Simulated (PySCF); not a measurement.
# C4H4Cl2O: a tour of settings, part 2 of 2

PySCF 2.14.0. Atoms count from 0. The steps go on from the part before.

## 5. Shielding tensors: HSE06/pcSseg-1

The job: settings as JSON, then the geometry in Å.

```
{"job": {"kind": "nmr", "xc": "HSE06", "basis": "pcSseg-1", "pop": true}, "charge": 0, "multiplicity": 1}
C      1.529182    -0.142079     0.312238
C      0.432404     0.799974    -0.007496
C     -0.855197     0.500280    -0.241423
Cl    -1.965708     1.780308    -0.593913
C     -1.395747    -0.861203    -0.202073
O     -0.766233    -1.872379    -0.145097
Cl    -3.154361    -0.936189    -0.223781
H      2.141161    -0.289602    -0.578517
H      2.169021     0.289493     1.079508
H      1.159125    -1.111135     0.629729
H      0.711778     1.845204    -0.055139
```

With the program's defaults for keys left out, this is: GIAO HSE06/pcSseg-1 NMR shielding, non-relativistic, gas phase.

Standard output:

```text
coarse grid: 11160 points
cycle   1  E = -1149.6617382701  dE =  1.107e+00  |g| = 8.394e-01  |ddm| = 3.281e+00
cycle   2  E = -1148.9225705895  dE =  7.392e-01  |g| = 2.098e+00  |ddm| = 2.490e+00
cycle   3  E = -1149.7909879132  dE = -8.684e-01  |g| = 2.044e-01  |ddm| = 2.035e+00
cycle   4  E = -1149.7986543976  dE = -7.666e-03  |g| = 1.236e-01  |ddm| = 3.812e-01
cycle   5  E = -1149.8018845011  dE = -3.230e-03  |g| = 4.121e-02  |ddm| = 1.584e-01
cycle   6  E = -1149.8022943035  dE = -4.098e-04  |g| = 1.265e-02  |ddm| = 5.146e-02
cycle   7  E = -1149.8023308594  dE = -3.656e-05  |g| = 3.664e-03  |ddm| = 1.113e-02
cycle   8  E = -1149.8023342502  dE = -3.391e-06  |g| = 9.429e-04  |ddm| = 5.381e-03
final grid: 101024 points
cycle   9  E = -1149.8625144617  dE = -3.715e-05  |g| = 6.621e-03  |ddm| = 2.980e-02
cycle  10  E = -1149.8624982208  dE =  1.624e-05  |g| = 1.012e-02  |ddm| = 1.786e-02
cycle  11  E = -1149.8625255678  dE = -2.735e-05  |g| = 1.236e-03  |ddm| = 1.210e-02
cycle  12  E = -1149.8625258346  dE = -2.668e-07  |g| = 6.852e-04  |ddm| = 1.563e-03
cycle  13  E = -1149.8625259180  dE = -8.341e-08  |g| = 1.962e-04  |ddm| = 7.425e-04
cycle  14  E = -1149.8625259146  dE =  3.392e-09  |g| = 2.869e-05  |ddm| = 2.197e-04
cycle  15  E = -1149.8625259147  dE = -1.005e-10  |g| = 1.876e-05  |ddm| = 4.559e-05
converged SCF energy = -1149.8625259147

GIAO shielding tensors (ppm)
atom      isotropic    diamagn.    paramagn.     s11        s22        s33       span
  0 C      165.665     247.902     -82.236    143.680    169.684    183.632     39.952
  1 C       25.954     253.955    -228.001    -81.076     13.954    144.985    226.062
  2 C       49.236     257.093    -207.857    -45.879     91.413    102.174    148.054
  3 Cl     673.596    1145.676    -472.080    488.741    550.577    981.469    492.728
  4 C       10.055     244.065    -234.010    -83.119     45.055     68.230    151.349
  5 O     -246.740     400.587    -647.327   -655.949   -334.952    250.680    906.629
  6 Cl     458.934    1144.900    -685.965     79.678    425.601    871.524    791.846
  7 H       29.646      28.171       1.475     25.861     27.121     35.956     10.094
  8 H       29.853      28.076       1.777     25.677     27.776     36.105     10.428
  9 H       28.155      29.894      -1.739     22.679     29.302     32.485      9.806
 10 H       24.533      30.693      -6.160     21.067     22.246     30.284      9.217
```

It took 88 s on 1 thread, shared host.

This run: δ C4 176.2, C1 160.3, C2 137.0, C0 20.6, H10 7.19, H7 2.50 ppm (means over like atoms).

## 6. Excited states and response: OPBE/6-31G*

The job, as its differences from that of step 5:

```diff
@@ -1,2 +1,2 @@
-{"job": {"kind": "nmr", "xc": "HSE06", "basis": "pcSseg-1", "pop": true}, "charge": 0, "multiplicity": 1}
+{"job": {"kind": "uv", "xc": "OPBE", "basis": "6-31G*", "nstates": 6, "ntriplets": 5, "tda": true, "scf": {"conv": 1e-06, "aux": "def2-universal-jkfit"}}, "charge": 0, "multiplicity": 1}
 C      1.529182    -0.142079     0.312238
```

Level: TDA OPBE/6-31G*, vertical, gas phase, core orbitals frozen in the response.

Standard output:

```text
final grid: 101024 points
cycle   1  E = -1150.0961369283  dE =  9.723e-01  |g| = 8.564e-01  |ddm| = 3.675e+00
cycle   2  E = -1148.6858210537  dE =  1.410e+00  |g| = 2.636e+00  |ddm| = 3.136e+00
cycle   3  E = -1150.2089967525  dE = -1.523e+00  |g| = 3.741e-01  |ddm| = 2.834e+00
cycle   4  E = -1150.2394107949  dE = -3.041e-02  |g| = 2.065e-01  |ddm| = 7.322e-01
cycle   5  E = -1150.2480739195  dE = -8.663e-03  |g| = 1.062e-01  |ddm| = 3.468e-01
cycle   6  E = -1150.2511193386  dE = -3.045e-03  |g| = 3.313e-02  |ddm| = 1.447e-01
cycle   7  E = -1150.2514003440  dE = -2.810e-04  |g| = 8.155e-03  |ddm| = 3.983e-02
cycle   8  E = -1150.2514176880  dE = -1.734e-05  |g| = 2.988e-03  |ddm| = 1.475e-02
cycle   9  E = -1150.2514202870  dE = -2.599e-06  |g| = 6.696e-04  |ddm| = 4.729e-03
cycle  10  E = -1150.2514203762  dE = -8.929e-08  |g| = 3.128e-04  |ddm| = 1.023e-03
converged SCF energy = -1150.2514203762

Static polarisability (au): isotropic 66.446, principal 33.410 65.543 100.386

Singlet excitations
state   eV       nm        f      main configurations
  1   3.7942    326.8   0.00009   H-1->L 0.85, H->L 0.14
  2   4.5351    273.4   0.02572   H-2->L 0.78, H->L 0.18
  3   4.7085    263.3   0.12155   H->L 0.53, H-2->L 0.20, H-1->L 0.12
  4   5.2658    235.5   0.03717   H-3->L 0.59, H-4->L 0.35
  5   5.3926    229.9   0.01457   H-4->L 0.63, H-3->L 0.29
  6   6.1565    201.4   0.00532   H->L+1 0.91

Triplet excitations (Tamm-Dancoff, eV): 3.0203 3.5206 4.3687 4.5830 5.2060
```

It took 44 s on 1 thread, shared host.

The orbitals next to the gap, with their largest atomic shares:

| orbital | eV | atoms |
| --- | --- | --- |
| HOMO−3 | -7.86 | Cl6 83 %, O5 13 % |
| HOMO−2 | -7.51 | Cl6 42 %, Cl3 23 %, O5 20 % |
| HOMO−1 | -6.73 | O5 35 %, Cl6 30 %, Cl3 21 % |
| HOMO | -6.58 | Cl3 33 %, C1 23 %, C2 19 % |
| LUMO | -3.03 | C1 33 %, C4 26 %, O5 20 % |
| LUMO+1 | -0.61 | Cl3 28 %, C2 28 %, C4 14 % |
| LUMO+2 | 0.26 | C2 33 %, C4 26 %, C1 15 % |

With each of the 6 states as a Gaussian band of 0.4 eV half-width at 1/e, the curve within the window shown has maxima at 263 nm (ε 6,000) L/(mol cm). Beyond the last state computed it falls off for lack of states. The curve at chosen wavelengths:

```tsv
nm	ε (L/mol/cm)
192	123
200	230
208	322
216	728
223	1453
231	2347
239	3151
247	4210
255	5429
263	6031
270	5637
278	4373
286	2873
294	1641
302	835
310	388
317	187
325	78
333	32
341	13
349	6
357	3
364	2
372	1
380	1
388	0
```

Leading natural transition orbitals of singlet state 3: the hole lies on Cl3 59 %; C1 12 %; C2 8 %; the particle on C4 32 %; O5 23 %; C1 21 %.

Leading natural transition orbitals of singlet state 1: the hole lies on Cl6 37 %; O5 36 %; Cl3 19 %; the particle on C1, C4 about 26 % each; O5 19 %; C2 11 %.

Further results of this job:

| property | computed |
| --- | --- |
| dipole moment (D) | 3.24 |
| polarisability (Å³) | 9.85 |
| HOMO–LUMO gap (eV) | 3.54 |
| −ε(HOMO) (eV) | 6.58 |

Orbitals, density, ELF and potential are computed afterwards from the orbital file.

Frontier orbitals at OPBE/6-31G*, with the share of their density that lies nearest to each atom:

| orbital | energy (eV) | lies on |
| --- | --- | --- |
| HOMO | -6.58 | Cl3 33 %; C1, C2 about 20 % each; O5 13 % |
| LUMO | -3.03 | C1, C4 about 26 % each; O5 19 %; C2 11 % |

ELF in a plane through or near 9 of the atoms.

Values, 10 rows by 14 columns:
```
0.00 0.00 0.00 0.00 0.00 0.00 0.00 0.00 0.00 0.00 0.00 0.00 0.00 0.00
0.00 0.00 0.00 0.00 0.00 0.00 0.00 0.00 0.04 0.00 0.00 0.00 0.00 0.00
0.00 0.00 0.00 0.00 0.00 0.06 0.01 0.43 0.79 0.44 0.01 0.20 0.01 0.00
0.00 0.00 0.00 0.00 0.14 0.97 0.24 0.78 0.37 0.34 0.67 0.88 0.38 0.00
0.00 0.00 0.00 0.13 0.54 0.27 0.46 0.03 0.43 0.33 0.28 0.22 0.54 0.01
0.00 0.00 0.00 0.33 0.77 0.55 0.68 0.75 0.46 0.27 0.73 0.90 0.41 0.01
0.00 0.00 0.00 0.02 0.03 0.53 0.72 0.61 0.76 0.69 0.66 0.02 0.01 0.00
0.00 0.00 0.00 0.00 0.02 0.99 0.99 0.05 0.82 0.75 0.88 0.24 0.00 0.00
0.00 0.00 0.00 0.00 0.00 0.13 0.05 0.03 0.76 0.74 0.27 0.02 0.00 0.00
0.00 0.00 0.00 0.00 0.00 0.00 0.00 0.00 0.03 0.02 0.00 0.00 0.00 0.00
```
The map spans 11.6 Å across and 9.2 Å up, centred on the molecule. Atoms in the plane (x, y in Å): C0 (-1.5, 0.3), C1 (-0.5, -0.8), C2 (0.8, -0.6), Cl3 (1.9, -2.0), C4 (1.5, 0.7), O5 (1.0, 1.8), Cl6 (3.2, 0.7), H9 (-1.1, 1.3), H10 (-0.9, -1.8).

On the surface of density 0.002 e/bohr³ the electrostatic potential runs from -1.05 V near O5 to 1.40 V near H10.

## 7. Run by run: NMR shifts

Isotropic shieldings (ppm) of some atoms, chosen among heavy atoms and hydrogens apart, means over like atoms, with basis size and wall time:

| run | C2 | C0 | H10 | H7 | Cl6 | Cl3 | O5 | functions | time |
| --- | --- | --- | --- | --- | --- | --- | --- | --- | --- |
| LC-wPBE/pcSseg-0 in chloroform | 60.1 | 180.2 | 25.71 | 30.71 | 529 | 765 | -294.3 | 79 | 22 s |
| HSE06/pcSseg-1 | 49.2 | 165.7 | 24.53 | 29.22 | 459 | 674 | -246.7 | 153 | 88 s |

## 8. Outcome

This closing draws on all 2 parts.

| quantity | value |
| --- | --- |
| largest coupling of the table (PBE0/pcSseg-1) | 1J(C,H) C1–H10, 164.9 Hz |
| shieldings of C, H, Cl (LC-wPBE/pcSseg-0, chloroform, a mean where the table joins atoms) | C4 8.8, C1 23.9, C2 60.1, C0 180.2, H10 25.7, H7 30.7, Cl6 528.9, Cl3 765.2 ppm and more |
| lowest singlet (OPBE/6-31G*) | 3.79 eV (327 nm), f = 0.000 |
| brightest single state of those computed | state 3, 4.71 eV, f = 0.122 |
| lowest triplet | 3.02 eV |
| surface potential, least and greatest | -1.05 V and 1.40 V |
| range of the shielding of Cl3 | 674 to 765 ppm |
| property runs in this session | 5, of which 1 failed and 0 gave unsound results |

In words: Single values in the summary come from the first run of each kind that ended normally (PBE0/pcSseg-1; LC-wPBE/pcSseg-0; OPBE/6-31G*), which need not be the best level. In the run at PBE0/pcSseg-1, the largest coupling of the table is C1–H10, 164.9 Hz, of which the Fermi-contact term gives 164.0 Hz. Couplings across rotatable bonds belong to this one conformer; where others are populated, the observed values are averages. At LC-wPBE/pcSseg-0: The widest tensor belongs to O5: span 1103 ppm, with a paramagnetic part of -698 ppm. The first singlet state (HOMO−1→LUMO 0.85, HOMO→LUMO 0.14) lies at 3.79 eV and is dark; of the 6 states computed, the strongest absorption comes from state 3 at 4.71 eV. The lowest triplet lies 0.77 eV below the lowest singlet. By nearest atom (OPBE/6-31G*), the HOMO sits on Cl3 33 %; C1, C2 about 20 % each and the LUMO on C1, C4 about 26 % each; O5 19 %. In ppm, Cl3 moves most: its shielding spreads over 92 ppm, from 674 (HSE06/pcSseg-1) to 765 (LC-wPBE/pcSseg-0 in chloroform). Couplings from bases without tight functions are rough.

Hardware used for the timed run behind this: one thread of Intel Xeon Platinum 8488C. The machine was shared with other jobs.
